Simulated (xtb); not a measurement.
# C3H8OSSi (SMILES C/C=C\S[SiH2]O) at GFN2-xTB

Aim: the vertical ionisation energy of C3H8OSSi at GFN2-xTB, from 2 runs. 

Program for the calculation: xtb 6.7.1.

20 further runs of the same task are left out: 20 set aside as unsound or not needed.

## 1. The structure to begin with

C3H8OSSi has 14 atoms, charge 0, and is taken as a singlet. SMILES: `C/C=C\S[SiH2]O`. The coordinates come from a GFN2-xTB relaxation. This is one conformer, not always the lowest.

Bond lengths: C1–C2 1.490 Å, C2–C3 1.325 Å, C3–S4 1.764 Å, S4–Si5 2.153 Å, Si5–O6 1.615 Å, C1–H7 1.090 Å, C1–H8 1.090 Å, C1–H9 1.086 Å, C2–H10 1.083 Å, C3–H11 1.079 Å, Si5–H12 1.451 Å, Si5–H13 1.459 Å, O6–H14 0.954 Å. Some angles: C1–C2–C3 125.6°, C2–C3–S4 124.1°, C3–S4–Si5 100.3°, S4–Si5–O6 107.5°, C1–C2–H10 116.3°, C3–C2–H10 118.1°, C2–C1–H7 110.2°, C2–C1–H8 110.1°, C2–C1–H9 110.4°, C2–C3–H11 121.8°.

## 2. Energy and forces at GFN2-xTB

Input file input.inp:

```
$chrg 0
$spin 0
$end
```

Input file input.xyz:

```xyz
14
start
C     -0.16879000    -2.20759000     1.47616000
C      0.91846000    -1.46038000     0.78414000
C      0.75274000    -0.39225000     0.01759000
S     -0.81362000     0.33692000    -0.33799000
Si    -0.18299000     2.20260000    -1.20905000
O     -1.51195000     2.99955000    -1.66365000
H      0.04842000    -2.28747000     2.54084000
H     -0.24404000    -3.21800000     1.07460000
H     -1.12143000    -1.70334000     1.33993000
H      1.92398000    -1.83553000     0.92657000
H      1.58624000     0.09951000    -0.45850000
H      0.44544000     3.04106000    -0.20476000
H      0.67374000     1.87316000    -2.34308000
H     -2.30620000     2.55178000    -1.94279000
```

Started as:

```console
$ xtb input.xyz --grad --input input.inp > out.txt
```

Standard output, cut to the lines that bear on the results:

```text
* xtb version 6.7.1
[...]
          :  # basis functions                  44          :
[...]
          :  # electrons                        36          :
[...]
          :  Hamiltonian                  GFN2-xTB          :
[...]
          :  net charge                          0          :
          :  unpaired electrons                  0          :
[...]
   *** convergence criteria satisfied after 14 iterations ***
[...]
         ::                     SUMMARY                     ::
         :::::::::::::::::::::::::::::::::::::::::::::::::::::
         :: total energy             -19.591415404022 Eh    ::
         :: gradient norm              0.001002610969 Eh/a0 ::
         :: HOMO-LUMO gap              4.044390787008 eV    ::
         ::.................................................::
         :: SCC energy               -19.817734171344 Eh    ::
         :: -> isotropic ES            0.043534012363 Eh    ::
         :: -> anisotropic ES          0.001845006858 Eh    ::
         :: -> anisotropic XC          0.006112412412 Eh    ::
         :: -> dispersion             -0.009590459082 Eh    ::
         :: repulsion energy           0.226318767322 Eh    ::
         :: add. restraining           0.000000000000 Eh    ::
         :: total charge              -0.000000000000 e     ::
         :::::::::::::::::::::::::::::::::::::::::::::::::::::
[...]
        18        2.0000           -0.3564339              -9.6991 (HOMO)
        19                         -0.2078053              -5.6547 (LUMO)
[...]
     #   Z          covCN         q      C6AA      α(0)
     1   6 C        3.755    -0.103    22.514     6.766
     2   6 C        2.928    -0.038    28.946     8.823
     3   6 C        2.885    -0.002    28.077     8.687
     4  16 S        1.892    -0.326   155.239    20.971
     5  14 Si       3.491     0.544    99.847    19.357
     6   8 O        1.576    -0.465    22.207     6.359
     7   1 H        0.925     0.046     2.372     2.409
     8   1 H        0.925     0.048     2.341     2.392
     9   1 H        0.925     0.059     2.212     2.326
    10   1 H        0.925     0.033     2.547     2.496
    11   1 H        0.926     0.016     2.797     2.615
    12   1 H        0.921    -0.059     4.321     3.251
    13   1 H        0.919    -0.071     4.656     3.375
    14   1 H        0.809     0.319     0.667     1.282
[...]
     #   Z sym  total        # sym  WBO       # sym  WBO       # sym  WBO
 ---------------------------------------------------------------------------
     1   6 C    3.996 --     2 C    1.043     9 H    0.979     7 H    0.971
                             8 H    0.966
     2   6 C    3.990 --     3 C    1.873     1 C    1.043    10 H    0.959
     3   6 C    3.961 --     2 C    1.873     4 S    1.055    11 H    0.971
     4  16 S    2.229 --     3 C    1.055     5 Si   0.918
     5  14 Si   3.938 --     6 O    1.220     4 S    0.918    12 H    0.882
                            13 H    0.876
     6   8 O    2.198 --     5 Si   1.220    14 H    0.878
     7   1 H    0.997 --     1 C    0.971
     8   1 H    0.997 --     1 C    0.966
     9   1 H    0.997 --     1 C    0.979
    10   1 H    0.999 --     2 C    0.959
    11   1 H    1.000 --     3 C    0.971
[...]
molecular dipole:
                 x           y           z       tot (Debye)
 q only:        0.101       0.105      -0.234
   full:        0.336       0.064      -0.295       1.147
molecular quadrupole (traceless):
[...]
          | TOTAL ENERGY              -19.591415404022 Eh   |
          | GRADIENT NORM               0.001002610969 Eh/α |
          | HOMO-LUMO GAP               4.044390787008 eV   |
           -------------------------------------------------
[...]
```

Standard error:

```text
normal termination of xtb
```

Wall time 0.051 s (1 thread of Intel Xeon Platinum 8375C at 2.90GHz (Ice Lake), shared host).

## 3. The doublet cation

Input file .CHRG:

```
1
```

Input file .UHF:

```
1
```

Input file struc.xyz:

```xyz
14
start
C     -0.16879    -2.20759     1.47616
C      0.91846    -1.46038     0.78414
C      0.75274    -0.39225     0.01759
S     -0.81362     0.33692    -0.33799
Si    -0.18299     2.20260    -1.20905
O     -1.51195     2.99955    -1.66365
H      0.04842    -2.28747     2.54084
H     -0.24404    -3.21800     1.07460
H     -1.12143    -1.70334     1.33993
H      1.92398    -1.83553     0.92657
H      1.58624     0.09951    -0.45850
H      0.44544     3.04106    -0.20476
H      0.67374     1.87316    -2.34308
H     -2.30620     2.55178    -1.94279
```

Started as:

```console
$ xtb --grad -- struc.xyz | tee out.txt
```

Standard output, cut to the lines that bear on the results:

```text
* xtb version 6.7.1
[...]
          :  # basis functions                  44          :
[...]
          :  # electrons                        35          :
[...]
          :  Hamiltonian                  GFN2-xTB          :
[...]
          :  net charge                          1          :
          :  unpaired electrons                  1          :
[...]
   *** convergence criteria satisfied after 14 iterations ***
[...]
         ::                     SUMMARY                     ::
         :::::::::::::::::::::::::::::::::::::::::::::::::::::
         :: total energy             -19.128411302286 Eh    ::
         :: gradient norm              0.082702418935 Eh/a0 ::
         :: HOMO-LUMO gap              4.205674758168 eV    ::
         ::.................................................::
         :: SCC energy               -19.354730069608 Eh    ::
         :: -> isotropic ES            0.112839171504 Eh    ::
         :: -> anisotropic ES         -0.006228793854 Eh    ::
         :: -> anisotropic XC          0.004992495985 Eh    ::
         :: -> dispersion             -0.008397217080 Eh    ::
         :: repulsion energy           0.226318767322 Eh    ::
         :: add. restraining           0.000000000000 Eh    ::
         :: total charge               1.000000000305 e     ::
         :::::::::::::::::::::::::::::::::::::::::::::::::::::
[...]
        18        1.0000           -0.5656425             -15.3919 (HOMO)
        19                         -0.4110868             -11.1862 (LUMO)
[...]
molecular dipole:
                 x           y           z       tot (Debye)
 q only:       -0.111       0.234      -0.385
   full:       -0.010       0.086      -0.390       1.015
molecular quadrupole (traceless):
[...]
          | TOTAL ENERGY              -19.128411302286 Eh   |
          | GRADIENT NORM               0.082702418935 Eh/α |
          | HOMO-LUMO GAP               4.205674758168 eV   |
           -------------------------------------------------
[...]
```

Standard error:

```text
normal termination of xtb
```

Run time: 0.059 s. Hardware: 1 thread of Intel Xeon Platinum 8375C at 2.90GHz (Ice Lake), shared host.

## 4. Summary of results

At GFN2-xTB:

| quantity | value |
| --- | --- |
| singlet C3H8OSSi: total energy | -19.59142 Eh |
| singlet C3H8OSSi: dipole moment | 1.15 D |
| singlet C3H8OSSi: HOMO energy | -9.70 eV |
| singlet C3H8OSSi: LUMO energy | -5.65 eV |
| singlet C3H8OSSi: HOMO–LUMO gap | 4.04 eV |
| singlet C3H8OSSi: dispersion energy | -25.18 kJ/mol |
| singlet C3H8OSSi: largest force on an atom | 0.031 eV/Å |
| singlet C3H8OSSi: mean polarisability (D4 model) | 91.1 bohr³ |
| doublet cation: total energy | -19.12841 Eh |
| doublet cation: HOMO energy (partly filled) | -15.39 eV |
| doublet cation: LUMO energy | -11.19 eV |
| doublet cation: dispersion energy | -22.05 kJ/mol |
| doublet cation: largest force on an atom | 2.134 eV/Å |
| doublet cation: mean polarisability (D4 model) | 86.2 bohr³ |
| vertical ionisation energy (to the doublet cation) | 12.599 eV |

Removing an electron at fixed nuclei costs 12.60 eV (1216 kJ/mol). No empirical shift is applied, and without it xTB methods put this difference several eV too high. Mulliken charges (singlet C3H8OSSi) run from -0.47 on O6 to +0.54 on Si5. Mulliken charges (doublet cation) run from -0.41 on O6 to +0.55 on Si5.
